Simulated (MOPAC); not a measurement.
# CH7BNO− (SMILES CO[BH2-]N): a chain of runs, part 2 of 2

MOPAC 23.2.5. The steps go on from the part before.

### Step 5. The excited states at INDO/S(14 orbitals) (active occupied 0, ci CIS, max configurations 100) (run 4)

Input file job.mop:

```
WRTCI=5 C.I.=14 CIS MAXCI=100 CHARGE=-1 1SCF INDO THREADS=1 AUX(PRECISION=6)
CH7BNO

C     -0.275848 +1     1.656166 +1    -0.076398 +1
O      0.023063 +1     0.459374 +1    -0.695989 +1
B     -0.080437 +1    -0.743866 +1     0.327069 +1
N      0.315480 +1    -1.981817 +1    -0.373910 +1
H      0.474675 +1     1.919289 +1     0.719535 +1
H     -0.256953 +1     2.461711 +1    -0.861796 +1
H     -1.293738 +1     1.646633 +1     0.401193 +1
H      0.670884 +1    -0.460305 +1     1.244502 +1
H     -1.244082 +1    -0.757693 +1     0.690617 +1
H     -0.282424 +1    -2.061770 +1    -1.170678 +1
H      1.239276 +1    -1.828683 +1    -0.723082 +1
```

On the command line:

```console
$ mopac job.mop
```

job.out:

```text
MOPAC v23.2.5
INDO CALCULATION RESULTS
[...]
 *  WARNING: Specified print options may not behave as expected with INDO
WRTCI=5 C.I.=14 CIS MAXCI=100 CHARGE=-1 1SCF INDO THREADS=1 AUX(PRECISION=6)
[...]
           Empirical Formula: C H7 N O B  =    11 atoms
      MOLECULAR POINT GROUP   :   Cs
[...]
     SCF FIELD WAS ACHIEVED
[...]
          NO. OF FILLED LEVELS    =         13
[...]
                             CARTESIAN COORDINATES
   1    C       -0.275848000     1.656166000    -0.076398000
   2    O        0.023063000     0.459374000    -0.695989000
   3    B       -0.080437000    -0.743866000     0.327069000
   4    N        0.315480000    -1.981817000    -0.373910000
   5    H        0.474675000     1.919289000     0.719535000
   6    H       -0.256953000     2.461711000    -0.861796000
   7    H       -1.293738000     1.646633000     0.401193000
   8    H        0.670884000    -0.460305000     1.244502000
   9    H       -1.244082000    -0.757693000     0.690617000
  10    H       -0.282424000    -2.061770000    -1.170678000
  11    H        1.239276000    -1.828683000    -0.723082000
           Empirical Formula: C H7 N O B  =    11 atoms
[...]
              NET ATOMIC CHARGES AND DIPOLE CONTRIBUTIONS
  ATOM NO.   TYPE          CHARGE      No. of ELECS.   s-Pop       p-Pop
    1          C           0.116481        3.8835     1.06004     2.82348
    2          O          -0.473491        6.4735     1.72871     4.74478
    3          B          -0.063629        3.0636     0.88655     2.17708
    4          N          -0.401166        5.4012     1.43664     3.96453
    5          H          -0.001396        1.0014     1.00140
    6          H          -0.026382        1.0264     1.02638
    7          H           0.000882        0.9991     0.99912
    8          H          -0.159740        1.1597     1.15974
    9          H          -0.159726        1.1597     1.15973
   10          H           0.084178        0.9158     0.91582
   11          H           0.083990        0.9160     0.91601
 DIPOLE           X         Y         Z       TOTAL
 POINT-CHG.     0.052     2.361    -1.062     2.589
 HYBRID         0.005     1.375    -0.563     1.486
 SUM            0.057     3.736    -1.625     4.075
[...]
 * JOB ENDED NORMALLY *
[...]
```

Wall time 0.04 s (1 thread of AMD EPYC 9R45 (Zen 5), shared host).

The roots found:

| excited state | energy (eV) | strength |
| --- | --- | --- |
| 1 | 7.907 | 0.0039 |
| 2 | 8.158 | 0.0008 |
| 3 | 8.408 | 0.0047 |
| 4 | 9.179 | 0.0092 |

### Step 6. The triplet: a single-point energy at AM1 (run 5)

Input file run.mop:

```
AM1 TRIPLET UHF CHARGE=-1 DISP 1SCF AUX(PRECISION=6) T=10M THREADS=1
energy of CH7BNO

C     -0.275848 1     1.656166 1    -0.076398 1
O      0.023063 1     0.459374 1    -0.695989 1
B     -0.080437 1    -0.743866 1     0.327069 1
N      0.315480 1    -1.981817 1    -0.373910 1
H      0.474675 1     1.919289 1     0.719535 1
H     -0.256953 1     2.461711 1    -0.861796 1
H     -1.293738 1     1.646633 1     0.401193 1
H      0.670884 1    -0.460305 1     1.244502 1
H     -1.244082 1    -0.757693 1     0.690617 1
H     -0.282424 1    -2.061770 1    -1.170678 1
H      1.239276 1    -1.828683 1    -0.723082 1
```

On the command line:

```console
$ mopac run.mop
```

run.out:

```text
MOPAC v23.2.5
AM1 CALCULATION RESULTS
[...]
           Empirical Formula: C H7 N O B  =    11 atoms
      MOLECULAR POINT GROUP   :   Cs
[...]
     SCF FIELD WAS ACHIEVED
[...]
                              SUM =          9.37686 KCAL/MOL = FINAL HEAT OF FORMATION
          TOTAL ENERGY            =       -819.00205 EV
          ELECTRONIC ENERGY       =      -2461.01413 EV
          CORE-CORE REPULSION     =       1642.01208 EV
          COSMO AREA              =        105.42 SQUARE ANGSTROMS
          COSMO VOLUME            =         88.40 CUBIC ANGSTROMS
          IONIZATION POTENTIAL    =         -1.088582 EV
          ALPHA SOMO LUMO (EV)    =          1.089  9.053
          BETA  SOMO LUMO (EV)    =         -3.964  4.460
          NO. OF ALPHA ELECTRONS  =         14
          NO. OF BETA  ELECTRONS  =         12
          MOLECULAR WEIGHT        =         59.8824         POINT GROUP:  Cs
[...]
              NET ATOMIC CHARGES AND DIPOLE CONTRIBUTIONS
  ATOM NO.   TYPE          CHARGE      No. of ELECS.   s-Pop       p-Pop
    1          C           0.024393        3.9756     1.21772     2.75789
    2          O          -0.438726        6.4387     1.89074     4.54799
    3          B          -0.044905        3.0449     1.55720     1.48770
    4          N          -0.455549        5.4555     1.64213     3.81342
    5          H          -0.007577        1.0076     1.00758
    6          H          -0.021676        1.0217     1.02168
    7          H          -0.002076        1.0021     1.00208
    8          H          -0.109356        1.1094     1.10936
    9          H          -0.099186        1.0992     1.09919
   10          H           0.077312        0.9227     0.92269
   11          H           0.077348        0.9227     0.92265
 DIPOLE           X         Y         Z       TOTAL
 POINT-CHG.    -0.143     1.926    -0.500     1.995
 HYBRID         0.299     0.570    -1.090     1.266
 SUM            0.155     2.496    -1.590     2.963
[...]
                    (S**2)  =    2.010321
[...]
 * JOB ENDED NORMALLY *
[...]
```

It took 0.04 s on 1 thread of AMD EPYC 9R45 (Zen 5), shared host.

### Step 7. The triplet: a structure relaxation at AM1 (run 6)

Input file ch7bno.mop:

```
triplet cycles=200 charge=-1 gnorm=0.5 ef uhf am1 threads=1 aux(precision=6)
optimise of CH7BNO

C -0.275848 1 1.656166 1 -0.076398 1
O 0.023063 1 0.459374 1 -0.695989 1
B -0.080437 1 -0.743866 1 0.327069 1
N 0.315480 1 -1.981817 1 -0.373910 1
H 0.474675 1 1.919289 1 0.719535 1
H -0.256953 1 2.461711 1 -0.861796 1
H -1.293738 1 1.646633 1 0.401193 1
H 0.670884 1 -0.460305 1 1.244502 1
H -1.244082 1 -0.757693 1 0.690617 1
H -0.282424 1 -2.061770 1 -1.170678 1
H 1.239276 1 -1.828683 1 -0.723082 1
```

On the command line:

```console
$ mopac ch7bno.mop
```

ch7bno.out:

```text
MOPAC v23.2.5
AM1 CALCULATION RESULTS
[...]
 *  GNORM      - EXIT WHEN GRADIENT NORM DROPS BELOW 0.500
[...]
           Empirical Formula: C H7 N O B  =    11 atoms
      MOLECULAR POINT GROUP   :   Cs
[...]
 CYCLE:     1 TIME:   0.004 TIME LEFT:  2.00D  GRAD.:   151.426 HEAT:  9.376865
[...]
 CYCLE:    92 TIME:   0.004 TIME LEFT:  2.00D  GRAD.:     0.415 HEAT: -28.02157
[...]
     SCF FIELD WAS ACHIEVED
[...]
          FINAL HEAT OF FORMATION =        -28.02158 KCAL/MOL =    -117.24229 KJ/MOL
          COSMO AREA              =        106.33 SQUARE ANGSTROMS
          COSMO VOLUME            =         89.23 CUBIC ANGSTROMS
          GRADIENT NORM           =          0.41527          =       0.12521 PER ATOM
          IONIZATION POTENTIAL    =          0.444054 EV
          ALPHA SOMO LUMO (EV)    =         -0.444  8.898
          BETA  SOMO LUMO (EV)    =         -4.587  8.367
          NO. OF ALPHA ELECTRONS  =         14
          NO. OF BETA  ELECTRONS  =         12
          MOLECULAR WEIGHT        =         59.8824         POINT GROUP:  C1
[...]
              NET ATOMIC CHARGES AND DIPOLE CONTRIBUTIONS
  ATOM NO.   TYPE          CHARGE      No. of ELECS.   s-Pop       p-Pop
    1          C           0.014561        3.9854     1.22093     2.76451
    2          O          -0.395229        6.3952     1.87201     4.52322
    3          B          -0.085961        3.0860     1.40950     1.67646
    4          N          -0.402537        5.4025     1.61440     3.78814
    5          H           0.014297        0.9857     0.98570
    6          H          -0.003392        1.0034     1.00339
    7          H          -0.003375        1.0034     1.00337
    8          H          -0.230827        1.2308     1.23083
    9          H          -0.087337        1.0873     1.08734
   10          H           0.085211        0.9148     0.91479
   11          H           0.094587        0.9054     0.90541
 DIPOLE           X         Y         Z       TOTAL
 POINT-CHG.    -0.185     1.561    -1.867     2.441
 HYBRID         0.132     0.198     0.015     0.239
 SUM           -0.053     1.759    -1.852     2.555
[...]
                    (S**2)  =    2.005155
[...]
 * JOB ENDED NORMALLY *
[...]
```

It took 0.24 s on 1 thread of AMD EPYC 9R45 (Zen 5), shared host.

Steps, from the record of the run:

| step | energy from the first frame kept (eV) | largest force (eV/Å) |
| --- | --- | --- |
| 0 | 0.0000 | 4.8280 |
| 4 | -0.8112 | 1.7675 |
| 8 | -0.9842 | 1.2786 |
| 12 | -1.0922 | 0.2736 |
| 16 | -1.2678 | 0.8889 |
| 20 | -1.5175 | 0.6364 |
| 24 | -1.5453 | 0.0696 |
| 28 | -1.5474 | 0.0383 |
| 32 | -1.5503 | 0.3393 |
| 36 | -1.5568 | 0.1292 |
| 40 | -1.5593 | 0.0470 |
| 44 | -1.5596 | 0.0399 |
| 48 | -1.5594 | 0.0461 |
| 52 | -1.5593 | 0.0642 |
| 56 | -1.5602 | 0.0401 |
| 60 | -1.5706 | 0.0568 |
| 64 | -1.5840 | 0.3470 |
| 68 | -1.5946 | 0.1424 |
| 72 | -1.6099 | 0.0912 |
| 76 | -1.6157 | 0.4327 |
| 80 | -1.6187 | 0.0372 |
| 84 | -1.6194 | 0.0671 |
| 88 | -1.6213 | 0.0728 |
| 91 | -1.6217 | 0.0084 |

After the run. Bond lengths: C1–O2 1.389 Å, O2–B3 1.495 Å, B3–N4 1.467 Å, C1–H5 1.122 Å, C1–H6 1.125 Å, C1–H7 1.123 Å, B3–H9 1.281 Å, N4–H10 0.997 Å, N4–H11 0.996 Å. Some angles: C1–O2–B3 113.1°, O2–B3–N4 113.9°, O2–C1–H5 112.1°, O2–C1–H6 107.2°, O2–C1–H7 111.8°, O2–B3–H9 109.4°, N4–B3–H9 111.9°, B3–N4–H10 108.5°, B3–N4–H11 104.1°, H5–C1–H6 108.9°.

### Step 8. Outcome

The summary covers parts 1 to 2.

```
                                                                     quantity                  value
                                                      run 1, AM1: HOMO energy               -3.75 eV
                                                      run 1, AM1: LUMO energy                8.89 eV
                                                    run 1, AM1: HOMO–LUMO gap               12.63 eV
                                                run 1, AM1: heat of formation        -107.7 kcal/mol
                                       run 2, AM1: lowest harmonic wavenumber  216i cm⁻¹ (imaginary)
                                      run 2, AM1: highest harmonic wavenumber              3487 cm⁻¹
                                                     run 3, AM1: total energy           -30.28440 Eh
                                      run 4, INDO/S(14 orbitals): HOMO energy               -4.92 eV
                                      run 4, INDO/S(14 orbitals): LUMO energy                8.24 eV
                                    run 4, INDO/S(14 orbitals): HOMO–LUMO gap               13.16 eV
run 4, INDO/S(14 orbitals): lowest excitation energy within this active space                7.91 eV
                                                 triplet, run 5: total energy           -30.09777 Eh
                                   triplet, run 5: HOMO energy (over α and β)                1.09 eV
                                   triplet, run 5: LUMO energy (over α and β)                4.46 eV
                                            triplet, run 5: heat of formation           9.4 kcal/mol
                                                         triplet, run 5: ⟨S²⟩                  2.010
                                   triplet, run 6: HOMO energy (over α and β)               -0.44 eV
                                   triplet, run 6: LUMO energy (over α and β)                8.37 eV
                                            triplet, run 6: heat of formation         -28.0 kcal/mol
                                                         triplet, run 6: ⟨S²⟩                  2.005
                             vertical energy of the triplet above the singlet               5.078 eV
       adiabatic energy of the triplet above the singlet (no zero-point term)               3.457 eV
```

At this shape the triplet lies 5.08 eV (490 kJ/mol) above the singlet. For an anion a state so high probably lies above electron detachment. The adiabatic energy of the triplet above the singlet (no zero-point term) is 3.46 eV (80 kcal/mol). The second species lost a bond as it relaxed, so this leads to another structure. The optimisation (run 1, AM1) took 62 steps and changed the energy by -0.330 eV. 1 mode is imaginary (lowest 216i cm⁻¹): a first-order saddle point. The HOMO (triplet, run 5) lies at positive energy, 1.09 eV: the electron is unbound at this level or held by a compact basis; values depend on the basis.
